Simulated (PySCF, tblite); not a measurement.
# C₄H₁₀B₂FP: geometry, infrared bands and NMR shifts

Aim: predict the infrared bands and NMR shifts of C₄H₁₀B₂FP (`BPB[C@H]1C[C@@H](F)C1`).

Computed with tblite 0.8.0 and PySCF 2.14.0, with density-fitted response routines of our own, on a single molecule in the gas phase. Atoms count from 0, in the outputs and in this text.

## (1) The molecule as given

18 atoms, charge 0, multiplicity 1; geometry from: force field or distance geometry start.

Bonds of the start (Å): B0–P1 1.94, P1–B2 1.94, B2–C3 1.59, C3–C4 1.51, C4–C5 1.53, C5–F6 1.37, C5–C7 1.53, C7–C3 1.52, B0–H8 1.19, B0–H9 1.18, P1–H10 1.45, B2–H11 1.19, C3–H12 1.13, C4–H13 1.12, C4–H14 1.11, C5–H15 1.11, C7–H16 1.10, C7–H17 1.11.

## (2) Relaxing the molecule with GFN2-xTB

What the job is given:

```
{"job": {"kind": "relax", "xc": "GFN2-xTB", "basis": "xTB"}, "charge": 0, "multiplicity": 1}
B      3.594000    -0.391500    -0.342800
P      2.136800     0.666500     0.372200
B      0.742000    -0.492000     1.058400
C     -0.735200     0.031200     0.791600
C     -0.908900     0.854000    -0.460200
C     -2.322500     0.268500    -0.495000
F     -2.860500     0.112900    -1.742500
C     -1.651000    -0.966300     0.105700
H      4.522200    -0.580900     0.375500
H      3.692300    -0.471000    -1.512800
H      1.619800     1.586900    -0.625800
H      0.920900    -1.193200     1.999900
H     -1.241000     0.496500     1.692900
H     -0.295600     0.466500    -1.318300
H     -0.860300     1.951200    -0.329300
H     -3.001900     0.759700     0.240000
H     -2.269600    -1.531900     0.820600
H     -1.090300    -1.560800    -0.641700
```

Launch:

```console
> OMP_NUM_THREADS=1 python probes_run.py task.json out
```

One launch serves the whole session: the jobs run in the order shown.

What it wrote:

```text
step      E/eV     max force
  0    -634.08559    2.152
  1    -634.39303    1.671
  2    -634.72716    1.072
  3    -634.86740    0.787
  4    -634.92468    0.508
  5    -634.96778    0.470
  6    -635.01348    0.649
  7    -635.05778    0.491
  8    -635.08505    0.484
  9    -635.10918    0.351
 10    -635.13378    0.461
 11    -635.16126    0.493
 12    -635.18718    0.402
 13    -635.20578    0.260
 14    -635.21825    0.284
 15    -635.23054    0.280
 16    -635.24512    0.343
 17    -635.25997    0.305
 18    -635.27392    0.303
 19    -635.28908    0.331
 20    -635.30580    0.379
 21    -635.32162    0.303
 22    -635.33581    0.254
 23    -635.34879    0.282
 24    -635.36051    0.229
 25    -635.37090    0.221
 26    -635.38124    0.225
 27    -635.39235    0.271
 28    -635.40101    0.279
 29    -635.40304    0.397
 30    -635.41363    0.193
 31    -635.41797    0.162
 32    -635.42347    0.169
 33    -635.42810    0.176
 34    -635.43231    0.174
 35    -635.43462    0.102
 36    -635.43598    0.082
 37    -635.43721    0.094
 38    -635.43860    0.094
 39    -635.43982    0.088
 40    -635.44077    0.088
 41    -635.44147    0.072
 42    -635.44218    0.071
 43    -635.44288    0.080
 44    -635.44366    0.077
 45    -635.44433    0.064
 46    -635.44495    0.055
 47    -635.44558    0.059
 48    -635.44622    0.054
 49    -635.44672    0.048
 50    -635.44704    0.040
 51    -635.44725    0.034
 52    -635.44745    0.032
 53    -635.44767    0.032
 54    -635.44789    0.032
 55    -635.44809    0.027
 56    -635.44826    0.030
 57    -635.44841    0.031
 58    -635.44856    0.024
 59    -635.44868    0.026
 60    -635.44877    0.026
 61    -635.44884    0.021
 62    -635.44892    0.021
 63    -635.44901    0.023
 64    -635.44911    0.019
 65    -635.44919    0.017
 66    -635.44926    0.021
 67    -635.44934    0.022
 68    -635.44944    0.029
 69    -635.44956    0.038
 70    -635.44973    0.043
 71    -635.44993    0.037
 72    -635.45015    0.035
 73    -635.45032    0.024
 74    -635.45044    0.023
 75    -635.45053    0.022
 76    -635.45062    0.027
 77    -635.45071    0.029
 78    -635.45081    0.023
 79    -635.45090    0.024
 80    -635.45097    0.021
 81    -635.45102    0.019
 82    -635.45108    0.018
 83    -635.45116    0.020
 84    -635.45126    0.020
 85    -635.45134    0.020
 86    -635.45139    0.017
 87    -635.45143    0.017
 88    -635.45148    0.020
 89    -635.45154    0.021
 90    -635.45159    0.015
 91    -635.45162    0.008
```

The steps of the relaxation: (not every step is listed)

| step | energy from step 0 (eV) | largest force (eV/Å) |
| --- | --- | --- |
| 0 | 0.0000 | 2.1517 |
| 1 | -0.3074 | 1.6713 |
| 2 | -0.6416 | 1.0724 |
| 3 | -0.7818 | 0.7867 |
| 4 | -0.8391 | 0.5080 |
| 5 | -0.8822 | 0.4702 |
| 6 | -0.9279 | 0.6493 |
| 7 | -0.9722 | 0.4912 |
| 8 | -0.9995 | 0.4845 |
| 15 | -1.1449 | 0.2800 |
| 22 | -1.2502 | 0.2536 |
| 29 | -1.3175 | 0.3975 |
| 36 | -1.3504 | 0.0824 |
| 43 | -1.3573 | 0.0801 |
| 50 | -1.3614 | 0.0396 |
| 57 | -1.3628 | 0.0306 |
| 64 | -1.3635 | 0.0194 |
| 71 | -1.3643 | 0.0375 |
| 78 | -1.3652 | 0.0232 |
| 85 | -1.3657 | 0.0199 |
| 86 | -1.3658 | 0.0171 |
| 87 | -1.3658 | 0.0169 |
| 88 | -1.3659 | 0.0205 |
| 89 | -1.3659 | 0.0209 |
| 90 | -1.3660 | 0.0150 |
| 91 | -1.3660 | 0.0077 |

Distances of close pairs at the start and the end, largest changes first:

| bond | before (Å) | after (Å) | change (Å) |
| --- | --- | --- | --- |
| B0–P1 | 1.938 | 1.796 | -0.142 |
| P1–B2 | 1.939 | 1.806 | -0.133 |
| P1–H10 | 1.453 | 1.375 | -0.078 |
| C3–C4 | 1.508 | 1.547 | +0.039 |
| C3–H12 | 1.133 | 1.094 | -0.039 |
| C3–C7 | 1.518 | 1.553 | +0.035 |
| C4–H13 | 1.124 | 1.089 | -0.034 |
| C5–H15 | 1.115 | 1.094 | -0.021 |

The next job starts from the end point, and lists it.

## (3) Infrared spectrum with GFN2-xTB

What the job is given:

```
{"job": {"kind": "ir", "xc": "GFN2-xTB", "basis": "xTB"}, "charge": 0, "multiplicity": 1}
B      3.777139    -0.342205    -0.325035
P      2.215856     0.452050     0.071053
B      0.824423    -0.376064     0.870211
C     -0.671762     0.131996     0.788907
C     -1.141067     1.042148    -0.370887
C     -2.362757     0.141672    -0.557717
F     -2.581427    -0.276696    -1.851401
C     -1.742638    -0.909073     0.363950
H      4.065149    -1.314391     0.258930
H      4.498099     0.121323    -1.119138
H      1.864937     1.497142    -0.750910
H      1.061440    -1.334926     1.505055
H     -0.965516     0.574512     1.745698
H     -0.486010     0.992892    -1.239953
H     -1.345035     2.083354    -0.131237
H     -3.310145     0.562389    -0.208866
H     -2.386393    -1.304657     1.145830
H     -1.323054    -1.735149    -0.206146
```

What it wrote:

```text
mode    cm-1     km/mol
  1      27.0      0.79
  2      35.3      1.17
  3      58.3      3.32
  4     122.2      0.37
  5     174.8      1.26
  6     213.8      6.41
  7     307.5      2.32
  8     383.8      8.41
  9     414.3      6.41
 10     435.1      5.42
 11     510.3     30.00
 12     594.7      3.94
 13     679.3      4.11
 14     708.5     30.14
 15     765.2     39.36
 16     781.5     81.58
 17     830.9      2.40
 18     841.3      6.08
 19     854.8      7.90
 20     873.9     36.53
 21     931.2     13.25
 22     975.1     35.49
 23     999.5      0.30
 24    1035.5      6.80
 25    1069.1     26.60
 26    1084.2     17.91
 27    1103.2     51.52
 28    1136.2     56.65
 29    1160.8     53.82
 30    1161.6    135.65
 31    1204.0     10.38
 32    1226.1      7.54
 33    1230.9      2.73
 34    1236.0      0.51
 35    1272.3      7.61
 36    1313.0     50.66
 37    1459.4      0.79
 38    1471.2      1.19
 39    2386.5     98.39
 40    2608.5     84.98
 41    2629.2    114.60
 42    2673.4    105.67
 43    2929.4     28.81
 44    2939.2     41.53
 45    3001.7     23.09
 46    3012.9     36.45
 47    3016.8     52.63
 48    3025.6     26.85
```

The strongest bands and the atoms that carry them (share of the mass-weighted mode):

| cm⁻¹ | km/mol | atoms |
| --- | --- | --- |
| 782 | 81.6 | H8 24 %, B2 17 %, B0 12 %, H9 12 % |
| 1136 | 56.6 | H12 20 %, C5 14 %, B2 14 %, C3 14 % |
| 1161 | 53.8 | C5 19 %, H13 14 %, H15 13 % |
| 1162 | 135.7 | H8 31 %, H9 30 %, B0 15 % |
| 2386 | 98.4 | H10 97 % |
| 2608 | 85.0 | H11 91 % |
| 2629 | 114.6 | H8 61 %, H9 35 % |
| 2673 | 105.7 | H9 57 %, H8 31 %, B0 11 % |

## (4) NMR shieldings: PBE0/pcSseg-1

The job, as its differences from that of step 3:

```diff
@@ -1,2 +1,2 @@
-{"job": {"kind": "ir", "xc": "GFN2-xTB", "basis": "xTB"}, "charge": 0, "multiplicity": 1}
+{"job": {"kind": "nmr", "xc": "PBE0", "basis": "pcSseg-1"}, "charge": 0, "multiplicity": 1}
 B      3.777139    -0.342205    -0.325035
```

Method: GIAO PBE0/pcSseg-1 NMR shielding, non-relativistic, gas phase.

What it wrote:

```text
coarse grid: 15432 points
cycle   1  E = -648.6417901153  dE =  8.980e-01  |g| = 5.164e-01  |ddm| = 3.772e+00
cycle   2  E = -648.6245862926  dE =  1.720e-02  |g| = 6.547e-01  |ddm| = 9.304e-01
cycle   3  E = -648.6975900670  dE = -7.300e-02  |g| = 5.911e-02  |ddm| = 5.069e-01
cycle   4  E = -648.6981131493  dE = -5.231e-04  |g| = 3.029e-02  |ddm| = 6.938e-02
cycle   5  E = -648.6983153829  dE = -2.022e-04  |g| = 6.693e-03  |ddm| = 2.942e-02
cycle   6  E = -648.6983257676  dE = -1.038e-05  |g| = 1.747e-03  |ddm| = 8.430e-03
cycle   7  E = -648.6983265731  dE = -8.056e-07  |g| = 3.569e-04  |ddm| = 2.146e-03
final grid: 144504 points
cycle   8  E = -648.7518653887  dE = -5.505e-05  |g| = 9.273e-03  |ddm| = 3.363e-02
cycle   9  E = -648.7518506491  dE =  1.474e-05  |g| = 1.269e-02  |ddm| = 1.860e-02
cycle  10  E = -648.7518870485  dE = -3.640e-05  |g| = 1.199e-03  |ddm| = 1.062e-02
cycle  11  E = -648.7518873160  dE = -2.674e-07  |g| = 2.850e-04  |ddm| = 1.171e-03
cycle  12  E = -648.7518873309  dE = -1.488e-08  |g| = 7.287e-05  |ddm| = 3.114e-04
cycle  13  E = -648.7518873323  dE = -1.410e-09  |g| = 2.018e-05  |ddm| = 1.078e-04
cycle  14  E = -648.7518873324  dE = -1.203e-10  |g| = 5.977e-06  |ddm| = 3.032e-05
converged SCF energy = -648.7518873324

GIAO shielding tensors (ppm)
atom      isotropic    diamagn.    paramagn.     s11        s22        s33       span
  0 B       34.026     195.123    -161.097    -45.866      2.440    145.504    191.370
  1 P      334.757     972.958    -638.201    121.467    431.170    451.634    330.167
  2 B       27.163     192.297    -165.134    -40.657     -1.943    124.088    164.745
  3 C      163.908     250.500     -86.592    152.684    165.215    173.825     21.141
  4 C      148.927     249.869    -100.943    128.608    143.814    174.359     45.750
  5 C       98.919     248.328    -149.408     62.434     80.133    154.192     91.758
  6 F      349.642     471.227    -121.585    302.455    365.171    381.301     78.846
  7 C      150.007     251.154    -101.147    123.395    145.929    180.698     57.303
  8 H       24.124      28.965      -4.841     17.024     27.047     28.300     11.275
  9 H       24.035      28.466      -4.431     17.317     26.956     27.832     10.516
 10 H       26.281      33.260      -6.979     22.199     26.864     29.781      7.582
 11 H       24.055      30.263      -6.208     19.037     26.045     27.081      8.044
 12 H       29.690      31.674      -1.984     26.773     27.224     35.074      8.301
 13 H       29.358      32.720      -3.361     25.593     29.777     32.705      7.111
 14 H       28.957      31.011      -2.054     25.631     27.126     34.115      8.484
 15 H       26.454      30.003      -3.549     22.727     27.315     29.320      6.594
 16 H       28.918      29.893      -0.975     25.430     26.535     34.789      9.359
 17 H       29.461      31.184      -1.722     26.745     28.425     33.214      6.468
```

It took 1.9 min on 1 thread of Intel Xeon at 2.50GHz, shared host; peak memory 0.85 GiB.

The references, computed at this level on geometries of the same kind, shield at (ppm): 1H TMS 31.72, 13C TMS 186.9, 19F CFCl3 170.9, 31P H3PO4 318.4, 11B BF3·OEt2 100.1. Their shielding less the atom's gives the shift. The references are single molecules in the gas phase, so shifts against H2O, NH3, PH3, H3PO4 or CFCl3 are not on the usual liquid scales and can be off by tens of ppm. Atoms listed in one row are averaged.

| atoms | environment | σ (ppm) | δ (ppm) | δ scaled to CDCl3 |
| --- | --- | --- | --- | --- |
| C5 | sp3 CH bonded to F | 98.9 | 88.0 | 84.0 |
| C4, C7 | sp3 CH2 in a ring | 149.5 | 37.5 | 34.6 |
| C3 | sp3 CH bonded to B | 163.9 | 23.0 | 20.5 |
| H11 | hydrogen on a boron bonded to C, P | 24.05 | 7.66 | – |
| H8, H9 | hydrogen on a boron bonded to P | 24.08 | 7.64 | – |
| H10 | hydrogen on a phosphorus bonded to 2 B | 26.28 | 5.44 | – |
| H15 | hydrogen on an sp3 CH bonded to F | 26.45 | 5.26 | 5.07 |
| H14, H16 | hydrogen on an sp3 CH2 in a ring | 28.94 | 2.78 | 2.73 |
| H13, H17 | hydrogen on an sp3 CH2 in a ring | 29.41 | 2.31 | 2.28 |
| H12 | hydrogen on an sp3 CH bonded to B | 29.69 | 2.03 | 2.02 |
| B2 | boron bonded to C, P, H | 27.2 | 72.9 | – |
| B0 | boron bonded to P, 2 H | 34.0 | 66.0 | – |
| P1 | phosphorus bonded to 2 B, H | 334.8 | -16.4 | – |
| F6 | fluorine on an sp3 carbon | 349.6 | -178.7 | – |

The scaled column applies a straight-line fit of computed shieldings to shifts measured in CDCl3, and one for carbons that bear F (root-mean-square error 0.16 ppm for H, 1.9 ppm for C).

Charges from the same density, by scheme (e):

| atoms | Mulliken | IAO | Hirshfeld | ESP fit |
| --- | --- | --- | --- | --- |
| B0 | -0.02 | -0.27 | 0.05 | 0.16 |
| P1 | -0.24 | 0.34 | 0.07 | -0.23 |
| B2 | 0.29 | -0.12 | 0.08 | 0.02 |
| C3 | -0.52 | -0.24 | -0.09 | 0.23 |
| C4, C7 | -0.16 | -0.28 | -0.08 | -0.38 |
| C5 | 0.17 | 0.19 | 0.07 | 0.46 |
| F6 | -0.34 | -0.33 | -0.13 | -0.32 |

Mayer bond orders: B0–P1 1.29, P1–B2 1.22, B2–C3 0.93, C3–C4 1.03, C4–C5 1.04, C5–F6 0.88, C5–C7 1.03, C7–C3 1.01.

Ring of atoms C3, C4, C5, C7: NICS(0) -2.3, NICS(1) -1.5, NICS(1)zz 2.9 ppm (means of both faces).

Orbitals, density, ELF and potential are computed afterwards from the orbital file.

Frontier orbitals at PBE0/pcSseg-1, with the share of their density that lies nearest to each atom:

| orbital | energy (eV) | lies on |
| --- | --- | --- |
| HOMO | -7.58 | P1 57 %; B0 14 %; B2 11 % |
| LUMO | -2.18 | B0, B2 about 31 % each; H8, H9 about 8 % each; P1 7 % |

ELF in a plane through or near 7 of the atoms.

Ten even steps from '0' (0.00) to '9' (1.00):
```
0000000000000000000000000000
0000000000000000000000000000
0000000000011000000000000000
0000000000599400014100000000
0000000002999800089910000000
0000255102999800299950000000
0000899500799612499930000000
0001899500361466868500000000
0000688433735685954000000000
0000233681593862533377100000
0001442867573268643999700000
0004874654140056286999600000
0005883247980064464699300000
0002751039991177651033000000
0000000029990043430000000000
0000000008970000110000000000
0000000001310000000000000000
0000000000000000000000000000
0000000000000000000000000000
0000000000000000000000000000
```
The map spans 14.2 Å across and 9.1 Å up, centred on the molecule. Atoms in the plane (x, y in Å): P1 (-2.2, -0.4), B2 (-0.8, 0.8), C4 (1.2, -1.0), H10 (-1.8, -1.7), H11 (-1.1, 1.9), H15 (3.3, -0.5), H16 (2.3, 1.8).

On the surface of density 0.002 e/bohr³ the electrostatic potential runs from -1.08 V near F6 to 0.95 V near H15.

## (5) Outcome

| quantity | value |
| --- | --- |
| strongest single infrared mode (GFN2-xTB) | 1162 cm⁻¹, 136 km/mol |
| zero-point energy (GFN2-xTB) | 84.2 kcal/mol |
| 13C shifts against TMS (PBE0/pcSseg-1, means over atoms taken as alike) | 88.0, 37.5, 23.0 ppm |
| 1H shifts against TMS (PBE0/pcSseg-1, means over atoms taken as alike) | 7.66, 7.64, 5.44, 5.26, 2.78, 2.31, 2.03 ppm |
| 11B shifts against BF3·OEt2 (PBE0/pcSseg-1) | 72.9, 66.0 ppm |
| 31P shifts against H3PO4 (PBE0/pcSseg-1) | -16.4 ppm |
| 19F shifts against CFCl3 (PBE0/pcSseg-1) | -178.7 ppm |
| surface potential, least and greatest | -1.08 V and 0.95 V |

Over 91 steps the energy fell by 1.366 eV; of the close pairs, B0–P1 changed most, 1.938 to 1.796 Å. No mode is imaginary among the 48: a minimum at this level. Unscaled tight-binding wavenumbers are off by several per cent, some by more. Its intensities can rank the bands wrongly. The most deshielded carbon is C5 (sp3 CH bonded to F), at 88.0 ppm: pulled downfield by the heteroatom. At PBE0/pcSseg-1: The largest span, 330 ppm, is at P1, where the paramagnetic term is -638 ppm. At PBE0/pcSseg-1, counted by nearest atom on the grid, the HOMO lies on P1 57 %; B0 14 %, the LUMO on B0, B2 about 31 % each; H8, H9 about 8 % each.
